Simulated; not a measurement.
**C on a two-dimensional sheet of InP of the honeycomb type: an adsorbate along a line and in height**

A grid of calculations on C on a two-dimensional sheet of InP of the honeycomb type (2 atoms of substrate and one adsorbate in a 1 × 1 cell), to see where the energy is lowest and how it rises around there.

Computed with an electronic-structure code (DFT PBE+D3(BJ), scalar-relativistic, plane waves, PAW, unless a step's input says otherwise).

21 further runs of the same task are left out: 21 set aside as unsound or not needed. Runs told in other sessions of the task aren't counted.

## 1. Starting point

Symmetry: Cm, No. 8, monoclinic system. The conventional cell has a = 7.279 Å, b = 4.203 Å, c = 17.504 Å, α = 90.00°, β = 90.00°, γ = 90.00°. In (site symmetry m) is surrounded by 2 C at 2.37 Å and 3 P at 2.48 Å. P (site symmetry m) is surrounded by 1 C at 1.73 Å and 3 In at 2.48 Å. Around C (site symmetry m) lie 1 P at 1.73 Å and 2 In at 2.37 Å.

As a file:

```xyz
3
Lattice="4.2028 0.0000 0.0000 -2.1014 3.6397 0.0000 0.0000 0.0000 17.5042" Properties=species:S:1:pos:R:3 pbc="T T T"
In    0.0000    2.4265    4.5042
P     2.1014    1.2132    4.0000
C     2.8019    0.8088    5.5242
```


## 2. Setting up the map

Atoms count from 1 in the order of the input.

C is moved along a line over the surface and along the normal, above a rigid substrate.

- position of C3 along the long diagonal of the hexagonal surface cell, from above In1: 9 values from 0.00 to 6.47 Å, periodic
- height of C3 above the plane of In1: 8 values from −0.30 to 3.93 Å

Nothing else is relaxed. Points are written as (first, second).

Below, 8 of the grid's runs; all are launched alike.

## 3. The run at (3.24 Å, 1.02 Å)

A dipole layer in the vacuum cancels the field that periodic copies would set up if the slab's two faces differ.

Input file input.yaml:

```yaml
crystal:
  lattice:
    - [4.2027850595, 0.0, 0.0]
    - [-2.1013925297, 3.6397186282, 0.0]
    - [0.0, 0.0, 17.5042367969]
  atoms:
    - { symbol: In, position: [0.3333333333, 0.6666666667, 0.2573226613] }
    - { symbol: P, position: [0.6666666667, 0.3333333333, 0.2285161042] }
    - { symbol: C, position: [0.7777777778, 0.2222222222, 0.3155942679], spin: 2.0 }
basis:
  ecutwfc: 420
kpoints:
  mp_grid: { grid: [9, 9, 1] }
hamiltonian:
  xc: pbe
  pseudopotentials: { kind: paw, paw: { folder: soft_1 } }
  dispersion: d3bj
scf:
  occupations: { method: gaussian, width: 0.05 }
output:
  forces: true
  eigenvalues: true
  populations: true
magnetization:
  spin_polarized: true
efield:
  axis: 3
  dipole_correction: true
  ramp_width: 0.04
```

The run is started by

```
dft run input.yaml --threads 1 --pin off --max-ram 3072MiB --backend cpu --events-out ev --progress --plain --runs-dir out
```

Output (excerpt; [...] marks lines left out):

```text
Warning: RAYON_NUM_THREADS=1 ignored (pool sized by the plan → 1); use --threads N
[...]
Pseudopotentials: kind: paw
Pseudopotential: In, paw, valence charge 13, recommended cutoff 420 eV (normal), <dir>
Pseudopotential: P, paw, valence charge 5, recommended cutoff 420 eV (normal), <dir>
Pseudopotential: C, paw, valence charge 4, recommended cutoff 420 eV (normal), <dir>
Functional definition: PBE
[...]
Crystal: 3 atoms, lattice volume = 267.762 Å³
Basis set: ecut = 420 eV, 5165 PW (Γ), exchange–correlation on 60×60×240 points (8 copies of the dense FFT grid, shifted against one another)
Bands: 16, of which v1, the nominal top of the filled ones, is band 11 counted from 1 (10 counted from 0)
Symmetry: 2 space group operations
k-points: 25 of 81 (time reversal used)
[...]
Starting moments: Σ|m| = 2 μB on 1 of 3 sites
[...]
SCF iter   1: F=—  HF=-6601.226996 eV  |F-HF|=—  |Δ(HF+E_count)|=         —  Δρ=2.82e-2 (↑1.19e-2 ↓2.82e-2)  dr2=8.49e0  dr2_m=2.89e-1  M=1.305 μB ∫|m|=1.398 μB  β_m=0.30  ethr=3.10e-3  p=0.000 e·Å  D=1.77e-7 V/Å  ΔV_dip=-0.00 eV  dr2_dipole=4.83e-1  V_vac-E_F(+/−)=6.44/6.44 eV  ⟨swp⟩=9.0 [...]
spin=Collinear: Resta preconditioning applied to the charge; magnetization (m = ρ↑ − ρ↓) channel mixes plain (no charge-response kernel on spin).
[...]
spin=Collinear: LDOS preconditioning applied to the charge; magnetization (m = ρ↑ − ρ↓) channel mixes plain (no charge-response kernel on spin).
[...]
SCF converged after 23 iterations
Magnetization: 0.1909 μB (11.0954 up, 10.9046 down)
Absolute magnetization: 0.2255 μB (∫|ρ↑−ρ↓|, with the PAW one-centre terms)
Spin contamination: 0.0090 ħ² per cell (⟨S²⟩ above its minimum at these occupations)
Per-site moments (μB) at R_I (Å): [(0.011064007109369925, 0.9778773918084884), (0.003018374883799725, 0.7117863981718016), (0.06798982752205222, 0.7117863981718016)]
Free energy (F): -6599.935929 eV
[...]
E sigma→0 (E₀):  -6599.935064 eV
Entropy (-TS):   -0.001730 eV (-0.577 meV/atom)
Fermi energy:    -2.363488 eV
Dipole field:    D = -0.105887 V/Å  (p = -0.156685 e·Å, saw-weighted, corrected)
Work function:   Φ+ = 6.0280 eV   Φ− = 4.1745 eV
Levels:          The Fermi level and band energies are counted from a zero that moves with the ramp; work functions are not
[...]
--- Forces (eV/Å), atoms counted from 1 ---
  atom   1  In     0.07508481    -0.04335023     1.24403415
  atom   2  P     -0.66853054     0.38597629    -1.43838798
  atom   3  C      0.59344046    -0.34262301     0.19435507
[...]
--- Band table (eV; the first three rows and the last of 50) ---
  k-point 0 ↑: bands = ["-17.9901", "-17.4270", "-17.4209", "-17.2104", "-17.1692", "-15.8850", "-9.9980", "-5.9761", "-5.5014", "-4.9576", "-3.2144", "-1.5360", "-1.2326", "0.6254", "1.8902", "2.2388"]
[...]
--- Löwdin populations: 3 sites ---
  site symbol       q [e]    m [muB]
     0     In     12.5644     0.0280
     1      P      4.7532     0.0070
     2      C      4.4822     0.1480
  spilling = 0.009101 (of n_electrons = 22.000000)
```

It took 58 s on 1 thread of Arm Neoverse V1, shared host; peak memory 0.52 GiB.

This gives work function 6.03 eV (top face), 4.17 eV (bottom face); dipole along +c -0.157 e·Å per cell.

## 4. Grid point (4.85 Å, 1.02 Å)

input.yaml, as its differences from that of step 3:

```diff
@@ -8,3 +8,3 @@
     - { symbol: P, position: [0.6666666667, 0.3333333333, 0.2285161042] }
-    - { symbol: C, position: [0.7777777778, 0.2222222222, 0.3155942679], spin: 2.0 }
+    - { symbol: C, position: [1.0, 0.0, 0.3155942679], spin: 2.0 }
 basis:
```

The run is started by

```
dft run input.yaml --threads 1 --pin off --max-ram 3072MiB --backend cpu --events-out ev --progress --plain --runs-dir out
```

Output (excerpt; [...] marks lines left out):

```text
[...]
SCF converged after 39 iterations
Magnetization: 0.4923 μB (11.2462 up, 10.7538 down)
Absolute magnetization: 0.6172 μB (∫|ρ↑−ρ↓|, with the PAW one-centre terms)
Spin contamination: 0.0570 ħ² per cell (⟨S²⟩ above its minimum at these occupations)
Per-site moments (μB) at R_I (Å): [(0.008126830547249646, 1.0223057913698723), (-0.031566953290708244, 1.0223057913698723), (0.4123150180015205, 1.0857608665795937)]
Free energy (F): -6598.295946 eV
[...]
E sigma→0 (E₀):  -6598.294269 eV
Entropy (-TS):   -0.003354 eV (-1.118 meV/atom)
Fermi energy:    -2.362805 eV
Dipole field:    D = -0.043779 V/Å  (p = -0.064782 e·Å, saw-weighted, corrected)
Work function:   Φ+ = 5.4596 eV   Φ− = 4.6933 eV
Levels:          The Fermi level and band energies are counted from a zero that moves with the ramp; work functions are not
[...]
--- Forces (eV/Å), atoms counted from 1 ---
  atom   1  In     0.00000000    -0.00000000     1.08112463
  atom   2  P     -0.00000000     0.00000000    -0.16933917
  atom   3  C     -0.00000000     0.00000000    -0.91179527
[...]
--- Band table (eV; the first three rows and the last of 24) ---
  k-point 0 ↑: bands = ["-17.0913", "-16.9825", "-16.9825", "-16.7834", "-16.7834", "-14.2855", "-10.6039", "-3.8709", "-3.7189", "-3.7189", "-3.2041", "-3.1112", "-3.1112", "-1.2466", "1.8536", "2.4627"]
[...]
--- Löwdin populations: 3 sites ---
  site symbol       q [e]    m [muB]
     0     In     12.5726     0.0134
     1      P      4.9668    -0.0702
     2      C      4.3317     0.5426
  spilling = 0.005860 (of n_electrons = 22.000000)
```

It took 38 s on 1 thread of Arm Neoverse V1, shared host; peak memory 0.45 GiB.

From the log: work function 5.46 eV (top face), 4.69 eV (bottom face); dipole along +c -0.065 e·Å per cell.

## 5. Point (6.47 Å, 2.33 Å)

input.yaml, as its differences from that of step 4:

```diff
@@ -8,3 +8,3 @@
     - { symbol: P, position: [0.6666666667, 0.3333333333, 0.2285161042] }
-    - { symbol: C, position: [1.0, 0.0, 0.3155942679], spin: 2.0 }
+    - { symbol: C, position: [1.2222222222, -0.2222222222, 0.390433292], spin: 2.0 }
 basis:
```

The run is started by

```
dft run input.yaml --threads 1 --pin off --max-ram 3072MiB --backend cpu --events-out ev --progress --plain --runs-dir out
```

Output (excerpt; [...] marks lines left out):

```text
[...]
this state was not tested for a lower state beside it, because the mixer in use, unlike msr1, does not test its closes by its own steps (another_mixer; see scf.mixing.algorithm and scf.lower_state_search)
SCF converged after 16 iterations
Magnetization: 2.0000 μB (12.0000 up, 10.0000 down)
Absolute magnetization: 2.4275 μB (∫|ρ↑−ρ↓|, with the PAW one-centre terms)
Spin contamination: 0.1619 ħ² per cell (⟨S²⟩ above its minimum at these occupations)
Per-site moments (μB) at R_I (Å): [(0.030869048288228867, 1.017387585209237), (-0.08763770388589769, 1.0223057912757074), (1.499380891918396, 1.017387585209237)]
Free energy (F): -6597.692953 eV
[...]
E sigma→0 (E₀):  -6597.691768 eV
Entropy (-TS):   -0.002370 eV (-0.790 meV/atom)
Fermi energy:    -2.616239 eV
Dipole field:    D = -0.069547 V/Å  (p = -0.102912 e·Å, saw-weighted, corrected)
Work function:   Φ+ = 5.9592 eV   Φ− = 4.7418 eV
Levels:          The Fermi level and band energies are counted from a zero that moves with the ramp; work functions are not
[...]
--- Forces (eV/Å), atoms counted from 1 ---
  atom   1  In    -0.05808084     0.03353299     0.95549699
  atom   2  P     -0.05002170     0.02888004    -0.13572048
  atom   3  C      0.10804725    -0.06238111    -0.81966106
[...]
--- Band table (eV; the first three rows and the last of 50) ---
  k-point 0 ↑: bands = ["-17.2170", "-17.1220", "-17.1154", "-16.9794", "-16.9614", "-13.6366", "-11.6954", "-5.3659", "-3.6717", "-3.5872", "-2.9786", "-2.6901", "-2.4712", "-1.4935", "1.5900", "1.7538"]
[...]
--- Löwdin populations: 3 sites ---
  site symbol       q [e]    m [muB]
     0     In     12.5561     0.0718
     1      P      5.2183    -0.1843
     2      C      4.1380     2.1010
  spilling = 0.003978 (of n_electrons = 22.000000)
```

Run time: 37 s. Hardware: 1 thread of Arm Neoverse V1, shared host; peak memory 0.52 GiB.

Read from this run: work function 5.96 eV (top face), 4.74 eV (bottom face); gap on the mesh 0.03 eV, too small against the smearing to count; dipole along +c -0.103 e·Å per cell.

## 6. Point (0.00 Å, 1.67 Å)

input.yaml, as its differences from that of step 5:

```diff
@@ -8,3 +8,3 @@
     - { symbol: P, position: [0.6666666667, 0.3333333333, 0.2285161042] }
-    - { symbol: C, position: [1.2222222222, -0.2222222222, 0.390433292], spin: 2.0 }
+    - { symbol: C, position: [0.3333333333, 0.6666666667, 0.3527281348], spin: 2.0 }
 basis:
```

The run is started by

```
dft run input.yaml --threads 1 --pin off --max-ram 3072MiB --backend cpu --events-out ev --progress --plain --runs-dir out
```

Output (excerpt; [...] marks lines left out):

```text
Warning: RAYON_NUM_THREADS=1 ignored (pool sized by the plan → 1); use --threads N
[...]
[... 5 set-up lines as earlier in the session ...]
[...]
Crystal: 3 atoms, lattice volume = 267.762 Å³
Basis set: ecut = 420 eV, 5165 PW (Γ), exchange–correlation on 60×60×240 points (8 copies of the dense FFT grid, shifted against one another)
Bands: 16, of which v1, the nominal top of the filled ones, is band 11 counted from 1 (10 counted from 0)
Symmetry: 6 space group operations
k-points: 12 of 81 (time reversal used)
[...]
Starting moments: Σ|m| = 2 μB on 1 of 3 sites
[...]
E sigma→0 (E₀):  -6594.734228 eV
Entropy (-TS):   -0.001363 eV (-0.454 meV/atom)
Fermi energy:    -2.662108 eV
Dipole field:    D = -0.078188 V/Å  (p = -0.115698 e·Å, saw-weighted, corrected)
Work function:   Φ+ = 6.0696 eV   Φ− = 4.7010 eV
Levels:          The Fermi level and band energies are counted from a zero that moves with the ramp; work functions are not
[...]
--- Forces (eV/Å), atoms counted from 1 ---
  atom   1  In     0.00000000    -0.00000000   -14.55148335
  atom   2  P     -0.00000000     0.00000000    -1.38786191
  atom   3  C      0.00000000    -0.00000000    15.93942130
[...]
--- Band table (eV; the first three rows and the last of 24) ---
  k-point 0 ↑: bands = ["-19.5062", "-17.8144", "-17.8144", "-17.5120", "-17.5120", "-14.6819", "-11.2926", "-5.0992", "-4.5688", "-4.5688", "-3.0460", "-2.6892", "-2.6892", "-0.5602", "1.6299", "2.1632"]
[...]
--- Löwdin populations: 3 sites ---
  site symbol       q [e]    m [muB]
     0     In     12.4916     0.0688
     1      P      5.1259    -0.2944
     2      C      4.2434     2.1785
  spilling = 0.006319 (of n_electrons = 22.000000)
```

It took 20 s on 1 thread of Arm Neoverse V1, shared host; peak memory 0.45 GiB.

From the log: work function 6.07 eV (top face), 4.70 eV (bottom face); dipole along +c -0.116 e·Å per cell.

[end of part 1 of 2]
